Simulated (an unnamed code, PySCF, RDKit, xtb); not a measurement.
**Which structure has the formula SiSF3?**

Given the formula SiSF3 (odd number of electrons) and nothing else, which arrangement of the atoms is the most stable in the gas at 298.15 K, and what are its properties?

The funnel: GFN2-xTB relaxations, single points with a density functional, relaxations at B3LYP/6-31G*, harmonic vibrations, and a last energy at a higher level. All values are calculated.

6 further runs of the same task are left out: 6 set aside as unsound or not needed.

### Step 1. Drawing up candidates

All bonding patterns within simple valence rules are listed by program: one Lewis structure each, at most two rings and one unusual centre or charged pair. O–O, O–halogen and N–halogen bonds and N–N–N chains are not drawn. That gives 4 candidates.

| label | SMILES | spin |
| --- | --- | --- |
| c465 | F[Si](F)(F)[S] | doublet |
| c489 | F[Si]=S(F)F | doublet |
| c539 | FS(F)(F)#[Si] | doublet |
| c592 | FS[Si](F)F | doublet |

Candidates are built by distance geometry, with a force field where one applies, in up to four conformers (letters a to d). 10 starts with atoms placed at random are added, to find patterns that the rules miss.

### Step 2. Cheap relaxation of all starts

All 19 starts are relaxed the same way. One of them, c288 (atoms placed at random), in full:

The input, start.xyz:

```xyz
5
c288
F     -0.353200     0.505670    -0.324970
F      1.021190     1.249530    -1.098900
F      0.179860     0.094380     1.424150
S     -0.061950     0.765300    -1.842010
Si     0.367140    -1.323200     1.030040
```

Run with:

```
$ xtb start.xyz --gfn 2 --opt --uhf 1
```

The program printed, shortened:

```text
* xtb version 6.7.1
[...]
          :  # basis functions                  32          :
[...]
          :  # electrons                        31          :
[...]
          :  Hamiltonian                  GFN2-xTB          :
[...]
          :  net charge                          0          :
          :  unpaired electrons                  1          :
[...]
   *** convergence criteria satisfied after 22 iterations ***
[...]
   *** GEOMETRY OPTIMIZATION CONVERGED AFTER 74 ITERATIONS ***
[...]
   *** convergence criteria satisfied after 3 iterations ***
[...]
         ::                     SUMMARY                     ::
         :::::::::::::::::::::::::::::::::::::::::::::::::::::
         :: total energy             -19.193044479976 Eh    ::
         :: gradient norm              0.000462237193 Eh/a0 ::
         :: HOMO-LUMO gap              2.876252750321 eV    ::
         ::.................................................::
         :: SCC energy               -19.217359851332 Eh    ::
         :: -> isotropic ES            0.034541737265 Eh    ::
         :: -> anisotropic ES         -0.001016955678 Eh    ::
         :: -> anisotropic XC         -0.009527928335 Eh    ::
         :: -> dispersion             -0.002691534650 Eh    ::
         :: repulsion energy           0.024315371356 Eh    ::
         :: add. restraining           0.000000000000 Eh    ::
         :: total charge              -0.000000000000 e     ::
         :::::::::::::::::::::::::::::::::::::::::::::::::::::
[...]
        16        1.4939           -0.3827632             -10.4155 (HOMO)
        17                         -0.2770628              -7.5393 (LUMO)
[...]
     #   Z          covCN         q      C6AA      α(0)
     1   9 F        0.711    -0.266    11.948     4.082
     2   9 F        0.787    -0.190    11.137     3.942
     3   9 F        0.705    -0.257    11.856     4.066
     4  16 S        0.793     0.170   132.366    19.460
     5  14 Si       1.410     0.543   190.431    29.576
[...]
     #   Z sym  total        # sym  WBO       # sym  WBO       # sym  WBO
 ---------------------------------------------------------------------------
     1   9 F    1.216 --     5 Si   1.143
     2   9 F    1.129 --     4 S    1.125
     3   9 F    1.224 --     5 Si   1.185
     4  16 S    1.161 --     2 F    1.125
     5  14 Si   2.333 --     3 F    1.185     1 F    1.143
 ---------------------------------------------------------------------------
[...]
molecular dipole:
                 x           y           z       tot (Debye)
 q only:       -0.539      -1.577       0.785
   full:       -0.364      -1.039       0.527       3.102
molecular quadrupole (traceless):
[...]
          | TOTAL ENERGY              -19.193044479976 Eh   |
          | GRADIENT NORM               0.000462237193 Eh/α |
          | HOMO-LUMO GAP               2.876252750321 eV   |
           -------------------------------------------------
[...]
```

### Step 3. What the search left

16 of the 19 relaxations converged; 8 ended on a minimum already found. 8 distinct structures remain:

```
label             start            SMILES after     spin  energy (kcal/mol)        note
c465b             drawn          F[Si](F)(F)[S]  doublet                0.0            
 c848  random and drawn              FS[Si](F)F  doublet               59.4            
c592b  drawn and random              FS[Si](F)F  doublet               62.5            
 c631            random              FS[Si](F)F  doublet               62.5            
 c288            random             F[S].F[Si]F  doublet               84.3  fell apart
c489a             drawn    [F][Si][S]([F])[F] ‡  doublet              107.6            
 c152            random    [F][Si][S]([F])[F] ‡  doublet              113.9            
c539a             drawn  [F][S]([F])([F])[Si] ‡  doublet              168.6
```

‡ marks the bonded skeleton alone, with all bonds drawn single: no Lewis structure was assigned that passes a check against the bond lengths.

GFN2-xTB has no spin polarisation, so it can't rank spin states and is rough for open shells.

### Step 4. Single points on the low minima

A choice of the minima (the low ones first, few conformers of a pattern, up to a cap) and the lowest that fell apart get a single point at r2SCAN-D4/def2-SVP on the tight-binding geometry, and one at HF/STO-3G for comparison. The first, c465b:

The input, input.yaml:

```yaml
crystal:
  periodic: [false, false, false]
  atoms:
    - {symbol: F, position_ang: [0.550310, 1.132113, -0.893330]}
    - {symbol: F, position_ang: [0.352692, -1.088150, 0.264635]}
    - {symbol: F, position_ang: [2.483688, 0.233835, 0.437259]}
    - {symbol: S, position_ang: [2.081940, -1.146493, -2.285564]}
    - {symbol: Si, position_ang: [1.349252, -0.194074, -0.576182]}
basis:
  gaussian: {orbitals: def2-SVP}
magnetization: {spin_polarized: true, initial_magnetization: 1}
hamiltonian: {xc: {name: r2SCAN}, dispersion: d4}
scf: {lower_state_search: off}
output: {orbitals: {seedname: orbitals}}
```

Run with:

```
$ dft run input.yaml --threads 1 --pin off --max-ram 2610MiB --events-out events.jsonl --progress --plain --runs-dir runs
```

The program printed, shortened:

```text
Warning: RAYON_NUM_THREADS=1 ignored (pool sized by the plan → 1); use --threads N
Functional definition: r2SCAN
  name "r2SCAN"
[...]
845 factors; their error is unknown
[...]
mean field -26850.97395491 eV, -986.7550925990 hartree, gradient 5.0e-6 eV, S^2 0.754310; 0 other end points of the search recorded, 0 dependent functions left out
reference -26850.97396207 eV, -986.7550928621 hartree; 29, 28 occupied and 49, 50 virtual orbitals, 845 factors
Total energy: -26851.00241633 eV, -986.7561385370 hartree
Checks for a lower state left out: stability, starts, cluster_reference, orbital_swaps, neighbouring_geometries, increment
```

Wall time 11 s (1 thread of Intel Xeon 6975P-C (Granite Rapids), shared host).

Relative energies in kcal/mol, each column from its lowest structure that stays in one piece:

| label | SMILES | spin | GFN2-xTB | HF/STO-3G | r2SCAN-D4/def2-SVP |
| --- | --- | --- | --- | --- | --- |
| c465b | F[Si](F)(F)[S] | doublet | 0.0 | 0.0 | 0.0 |
| c848 | FS[Si](F)F | doublet | 59.4 | 55.4 | 78.2 |
| c592b | FS[Si](F)F | doublet | 62.5 | 57.2 | 79.6 |
| c288 | F[S].F[Si]F | doublet | 84.3 | 78.7 | 113.1 |
| c489a | [F][Si][S]([F])[F] ‡ | doublet | 107.6 | 153.5 | 150.7 |

‡ marks the bonded skeleton alone, with all bonds drawn single: no Lewis structure was assigned that passes a check against the bond lengths.

### Step 5. Third filter: density-functional geometries

3 candidates are relaxed at B3LYP/6-31G* (chosen among the lowest in one piece). The first, c465b:

input.yaml, as its differences from that of step 4:

```diff
@@ -9,6 +9,5 @@
 basis:
-  gaussian: {orbitals: def2-SVP}
+  gaussian: {orbitals: 6-31G_st_-spherical.json}
 magnetization: {spin_polarized: true, initial_magnetization: 1}
-hamiltonian: {xc: {name: r2SCAN}, dispersion: d4}
-scf: {lower_state_search: off}
-output: {orbitals: {seedname: orbitals}}
+hamiltonian: {xc: {name: B3LYP}}
+relax: {f_tol: 0.003}
```

The basis set 6-31G* is read from a file made from the Basis Set Exchange's data (not shown).

Run with:

```
$ dft run input.yaml --threads 1 --pin off --max-ram 2610MiB --events-out events.jsonl --progress --plain --runs-dir runs
```

The program printed, shortened:

```text
Warning: RAYON_NUM_THREADS=1 ignored (pool sized by the plan → 1); use --threads N
[...]
Functional definition: B3LYP
  name "B3LYP"
[...]
743 factors; integrals over basis functions are off by at most 4.1e-4 eV
[...]
mean field -26867.66570419 eV, -987.3685030711 hartree, gradient 2.0e-10 eV, S^2 0.752315; 2 other end points of the search recorded, 0 dependent functions left out
[...]
reference -26867.66592620 eV, -987.3685112297 hartree; 29, 28 occupied and 49, 50 virtual orbitals, 743 factors
relax step   1: F+E_penalty+E_count = -26867.66570419 eV  Δ(F+E_penalty+E_count) = +0.000e0 eV  max|allowed force component| = 6.931e-1 eV/Å  Δτ_max = 0.0000 Å  (265 SCF iters, accepted)
[...]
relax step   3: F+E_penalty+E_count = -26867.72405134 eV  Δ(F+E_penalty+E_count) = -1.327e-2 eV  max|allowed force component| = 7.351e-2 eV/Å  Δτ_max = 0.0312 Å  (102 SCF iters, accepted)
[...]
743 factors; integrals over basis functions are off by at most 4.1e-4 eV
[...]
mean field -26867.72555589 eV, -987.3707025804 hartree, gradient 7.9e-8 eV, S^2 0.752347; 3 other end points of the search recorded, 0 dependent functions left out
[...]
reference -26867.72577715 eV, -987.3707107116 hartree; 29, 28 occupied and 49, 50 virtual orbitals, 743 factors
Total energy: -26867.72577715 eV, -987.3707107116 hartree
Atom 0 at     0.518410     1.147723    -0.910282 Å, force    -0.000284     0.000071    -0.000366 eV/Å
Atom 1 at     0.319120    -1.106338     0.263801 Å, force    -0.000285    -0.000288    -0.000190 eV/Å
Atom 2 at     2.544335     0.208267     0.397484 Å, force     0.000996    -0.000216    -0.000221 eV/Å
Atom 3 at     2.113161    -1.136892    -2.257690 Å, force     0.000484    -0.000204    -0.000290 eV/Å
Atom 4 at     1.322856    -0.175530    -0.546496 Å, force    -0.000910     0.000637     0.001067 eV/Å
Dipole moment:     0.039499    -0.063084    -0.114381 e Å
```

It took 74 s on 1 thread of Intel Xeon 6975P-C (Granite Rapids), shared host.

Energy change by step (eV): 0.0000, -0.0451, -0.0583, -0.0590, -0.0592, -0.0593, -0.0598, -0.0596, -0.0598, -0.0599.

After the run. Bond lengths: F1–Si5 1.591 Å, F2–Si5 1.591 Å, F3–Si5 1.591 Å, S4–Si5 2.116 Å. Angles: F1–Si5–F2 106.5°, F1–Si5–F3 108.9°, F1–Si5–S4 112.5°, F2–Si5–F3 108.9°, F2–Si5–S4 112.4°, F3–Si5–S4 107.6°.

### Step 6. Ranking at B3LYP/6-31G*

```
label     spin  r2SCAN-D4/def2-SVP (kcal/mol)  B3LYP/6-31G*, relaxed (kcal/mol)  time
c465b  doublet                            0.0                               0.0  74 s
 c848  doublet                           78.2                              79.0  29 s
c592b  doublet                           79.6                              80.9  35 s
```

c465b: Bond lengths: F1–Si5 1.591 Å, F2–Si5 1.591 Å, F3–Si5 1.591 Å, S4–Si5 2.116 Å. Angles: F1–Si5–F2 106.5°, F1–Si5–F3 108.9°, F1–Si5–S4 112.5°, F2–Si5–F3 108.9°, F2–Si5–S4 112.4°, F3–Si5–S4 107.6°.

c848: Bond lengths: F2–S4 1.660 Å, F1–Si5 1.611 Å, F3–Si5 1.608 Å, S4–Si5 2.179 Å. Angles: F2–S4–Si5 95.8°, F1–Si5–F3 106.8°, F1–Si5–S4 102.0°, F3–Si5–S4 113.3°.

c592b: Bond lengths: F1–S4 1.666 Å, F2–Si5 1.606 Å, F3–Si5 1.606 Å, S4–Si5 2.160 Å. Angles: F1–S4–Si5 103.3°, F2–Si5–F3 105.1°, F2–Si5–S4 112.5°, F3–Si5–S4 112.6°.

### Step 7. Are they minima? Harmonic frequencies

The lowest few in one piece go on as finalists. Harmonic vibrations at B3LYP/6-31G* test each finalist and give the zero-point energy and the thermal terms. The first, c465b:

The input, input.yaml:

```yaml
crystal:
  periodic: [false, false, false]
  atoms:
    - {symbol: F, position_ang: [0.518410, 1.147723, -0.910282]}
    - {symbol: F, position_ang: [0.319120, -1.106338, 0.263801]}
    - {symbol: F, position_ang: [2.544335, 0.208267, 0.397484]}
    - {symbol: S, position_ang: [2.113161, -1.136892, -2.257690]}
    - {symbol: Si, position_ang: [1.322856, -0.175530, -0.546496]}
basis:
  gaussian:
    orbitals: 6-31G_st_-spherical.json
magnetization:
  spin_polarized: true
  initial_magnetization: 1
hamiltonian:
  xc: {name: B3LYP}
scf:
  lower_state_search: "off"
phonons: {}
```

The basis set 6-31G* is read from a file made from the Basis Set Exchange's data (not shown).

Run with:

```
$ dft run input.yaml --threads 1 --pin off --max-ram 2610MiB --events-out events.jsonl --progress --plain --runs-dir runs
```

The program printed, shortened:

```text
Warning: RAYON_NUM_THREADS=1 ignored (pool sized by the plan → 1); use --threads N
Functional definition: B3LYP
  name "B3LYP"
[...]
745 factors; integrals over basis functions are off by at most 2.2e-4 eV
[...]
mean field -26867.72553210 eV, -987.3707017061 hartree, gradient 9.0e-6 eV, S^2 0.752347; 0 other end points of the search recorded, 0 dependent functions left out
[...]
reference -26867.72575437 eV, -987.3707098744 hartree; 29, 28 occupied and 49, 50 virtual orbitals, 745 factors
[...]
745 factors; integrals over basis functions are off by at most 2.2e-4 eV
mean field -26867.72549417 eV, -987.3707003124 hartree, gradient 2.0e-6 eV, S^2 0.752346; 0 other end points of the search recorded, 0 dependent functions left out
[...]
reference -26867.72571645 eV, -987.3707084810 hartree; 29, 28 occupied and 49, 50 virtual orbitals, 745 factors
[...]
745 factors; integrals over basis functions are off by at most 2.2e-4 eV
[...]
mean field -26867.72539671 eV, -987.3706967309 hartree, gradient 2.4e-6 eV, S^2 0.752346; 0 other end points of the search recorded, 0 dependent functions left out
[...]
reference -26867.72561895 eV, -987.3707048980 hartree; 29, 28 occupied and 49, 50 virtual orbitals, 745 factors
Total energy: -26867.72575437 eV, -987.3707098744 hartree
Atom 0 at     0.518410     1.147723    -0.910282 Å, force    -0.000239     0.000123    -0.000382 eV/Å
Atom 1 at     0.319120    -1.106338     0.263801 Å, force    -0.000250    -0.000319    -0.000118 eV/Å
Atom 2 at     2.544335     0.208267     0.397484 Å, force     0.000950    -0.000177    -0.000138 eV/Å
Atom 3 at     2.113161    -1.136892    -2.257690 Å, force     0.000441    -0.000181    -0.000296 eV/Å
Atom 4 at     1.322856    -0.175530    -0.546496 Å, force    -0.000902     0.000553     0.000934 eV/Å
Dipole moment:     0.039500    -0.063086    -0.114380 e Å
Vibrations: 89.39 188.98 321.37 321.44 331.15 549.25 866.66 1003.46 1011.45 cm⁻¹, zero-point energy 0.290319 eV
Checks for a lower state left out: stability, starts, cluster_reference, orbital_swaps, neighbouring_geometries, increment
```

Wall time 53 s (1 thread of Intel Xeon 6975P-C (Granite Rapids), shared host).

### Step 8. Thermal terms of the finalists

At 298.15 K and 1 atm, ideal gas, rigid rotor and harmonic oscillator:

| label | SMILES | spin | point group | lowest mode (cm⁻¹) | zero-point (kcal/mol) | G − E (kcal/mol) |
| --- | --- | --- | --- | --- | --- | --- |
| c465b | F[Si](F)(F)[S] | doublet | Cs | 89 | 6.7 | -12.8 |
| c848 | FS[Si](F)F | doublet | C1 | 66 | 5.8 | -14.8 |
| c592b | FS[Si](F)F | doublet | Cs | 16 | 5.7 | -15.2 |

Chiral structures get −RT ln 2 for their mirror image.

### Step 9. The final energy

Single points at CCSD(T)/def2-SVP + MP2/def2-TZVPP - MP2/def2-SVP on the refined geometries decide the order.

c465b, CCSD(T)/def2-SVP:

input.yaml, as its differences from that of step 7:

```diff
@@ -1 +1,4 @@
+basis:
+  gaussian:
+    orbitals: def2-SVP
 crystal:
@@ -8,5 +11,2 @@
     - {symbol: Si, position_ang: [1.322856, -0.175530, -0.546496]}
-basis:
-  gaussian:
-    orbitals: 6-31G_st_-spherical.json
 magnetization:
@@ -14,6 +14,6 @@
   initial_magnetization: 1
-hamiltonian:
-  xc: {name: B3LYP}
+correlation:
+  method: ccsd_t
+  frozen_orbitals: {F: 1, Si: 5, S: 5}
 scf:
-  lower_state_search: "off"
-phonons: {}
+  omitted_lower_state_checks: [cluster_reference]
```

Run with:

```
$ dft run input.yaml --threads 1 --pin off --max-ram 2610MiB --events-out events.jsonl --progress --plain --runs-dir runs
```

The program printed, shortened:

```text
Warning: RAYON_NUM_THREADS=1 ignored (pool sized by the plan → 1); use --threads N
Functional definition: HF
  name "HF"
[...]
708 factors; integrals over basis functions are off by at most 6.4e-4 eV
[...]
mean field -26790.06695944 eV, -984.5168017999 hartree, gradient 2.8e-6 eV, S^2 0.757596; 5 other end points of the search recorded, 0 dependent functions left out
13 core orbitals not correlated: weight in the atoms' cores, before any rotation towards them, 1.000 or more for the frozen orbitals, at most 0.000 for the correlated occupied ones
reference -26790.06695944 eV, -984.5168017999 hartree; 16, 15 occupied and 49, 50 virtual orbitals, 708 factors
second order -20.14356656 eV of doubles, -0.00000000 eV of singles
cycle   1  -20.24707681 eV  change   -1.0e-1 eV  update   9.8e-2
[...]
cycle  10  -20.74926684 eV  change    6.1e-6 eV  update   2.6e-5
perturbative correction -0.34677330 eV, -0.0127436837 hartree
Total energy: -26811.16299958 eV, -985.2920669755 hartree
Checks for a lower state left out: cluster_reference
```

Run time: 12 s. Hardware: 1 thread of Intel Xeon 6975P-C (Granite Rapids), shared host.

### Step 10. c465b at MP2/def2-TZVPP

The input, input.yaml:

```yaml
crystal:
  periodic: [false, false, false]
  atoms:
    - symbol: F
      position_ang: [0.518410, 1.147723, -0.910282]
    - symbol: F
      position_ang: [0.319120, -1.106338, 0.263801]
    - symbol: F
      position_ang: [2.544335, 0.208267, 0.397484]
    - symbol: S
      position_ang: [2.113161, -1.136892, -2.257690]
    - symbol: Si
      position_ang: [1.322856, -0.175530, -0.546496]
basis:
  gaussian:
    orbitals: def2-TZVPP
magnetization:
  spin_polarized: true
  initial_magnetization: 1
correlation:
  method: mp2
  frozen_orbitals: {F: 1, Si: 5, S: 5}
```

Run with:

```
$ dft run input.yaml --threads 1 --pin off --max-ram 2610MiB --events-out events.jsonl --progress --plain --runs-dir runs
```

The program printed, shortened:

```text
Warning: RAYON_NUM_THREADS=1 ignored (pool sized by the plan → 1); use --threads N
Functional definition: HF
  name "HF"
[...]
1114 factors; integrals over basis functions are off by at most 7.9e-4 eV
[...]
mean field -26807.73303422 eV, -985.1660180734 hartree, gradient 2.5e-6 eV, S^2 0.762399; 5 other end points of the search recorded, 0 dependent functions left out
13 core orbitals not correlated: weight in the atoms' cores, before any rotation towards them, 1.000 or more for the frozen orbitals, at most 0.000 for the correlated occupied ones
reference -26807.73303422 eV, -985.1660180734 hartree; 16, 15 occupied and 148, 149 virtual orbitals, 1114 factors
second order -27.03855565 eV of doubles, -0.00000000 eV of singles
Total energy: -26834.77158987 eV, -986.1596666662 hartree
```

Wall time 20 s (1 thread of Intel Xeon 6975P-C (Granite Rapids), shared host).

### Step 11. c848 at CCSD(T)/def2-SVP

The input, input.yaml:

```yaml
basis:
  gaussian:
    orbitals: def2-SVP
crystal:
  periodic: [false, false, false]
  atoms:
    - symbol: F
      position_ang: [1.659301, 1.225004, -0.397320]
    - symbol: F
      position_ang: [-1.082119, -1.945762, -0.294989]
    - symbol: F
      position_ang: [-0.877928, 1.493689, -0.812419]
    - symbol: S
      position_ang: [0.393675, -1.419906, -0.842711]
    - symbol: Si
      position_ang: [0.217410, 0.600016, -0.045061]
magnetization:
  spin_polarized: true
  initial_magnetization: 1
scf:
  omitted_lower_state_checks: [cluster_reference]
correlation:
  method: ccsd_t
  frozen_orbitals: {F: 1, Si: 5, S: 5}
```

Run with:

```
$ dft run input.yaml --threads 1 --pin off --max-ram 2610MiB --events-out events.jsonl --progress --plain --runs-dir runs
```

The program printed, shortened:

```text
Warning: RAYON_NUM_THREADS=1 ignored (pool sized by the plan → 1); use --threads N
Functional definition: HF
  name "HF"
[...]
710 factors; integrals over basis functions are off by at most 7.8e-4 eV
[...]
mean field -26786.04671935 eV, -984.3690607017 hartree, gradient 2.0e-6 eV, S^2 0.761623; 0 other end points of the search recorded, 0 dependent functions left out
13 core orbitals not correlated: weight in the atoms' cores, before any rotation towards them, 1.000 or more for the frozen orbitals, at most 0.000 for the correlated occupied ones
reference -26786.04671935 eV, -984.3690607017 hartree; 16, 15 occupied and 49, 50 virtual orbitals, 710 factors
second order -20.41427112 eV of doubles, -0.00000000 eV of singles
cycle   1  -20.44284027 eV  change   -2.9e-2 eV  update   1.1e-1
[...]
cycle  12  -21.04552471 eV  change   -2.3e-5 eV  update   3.1e-5
perturbative correction -0.41995771 eV, -0.0154331612 hartree
Total energy: -26807.51220178 eV, -985.1579026308 hartree
Checks for a lower state left out: cluster_reference
```

Wall time 9.9 s (1 thread of Intel Xeon 6975P-C (Granite Rapids), shared host).

(Part 1 of 2 ends here.)
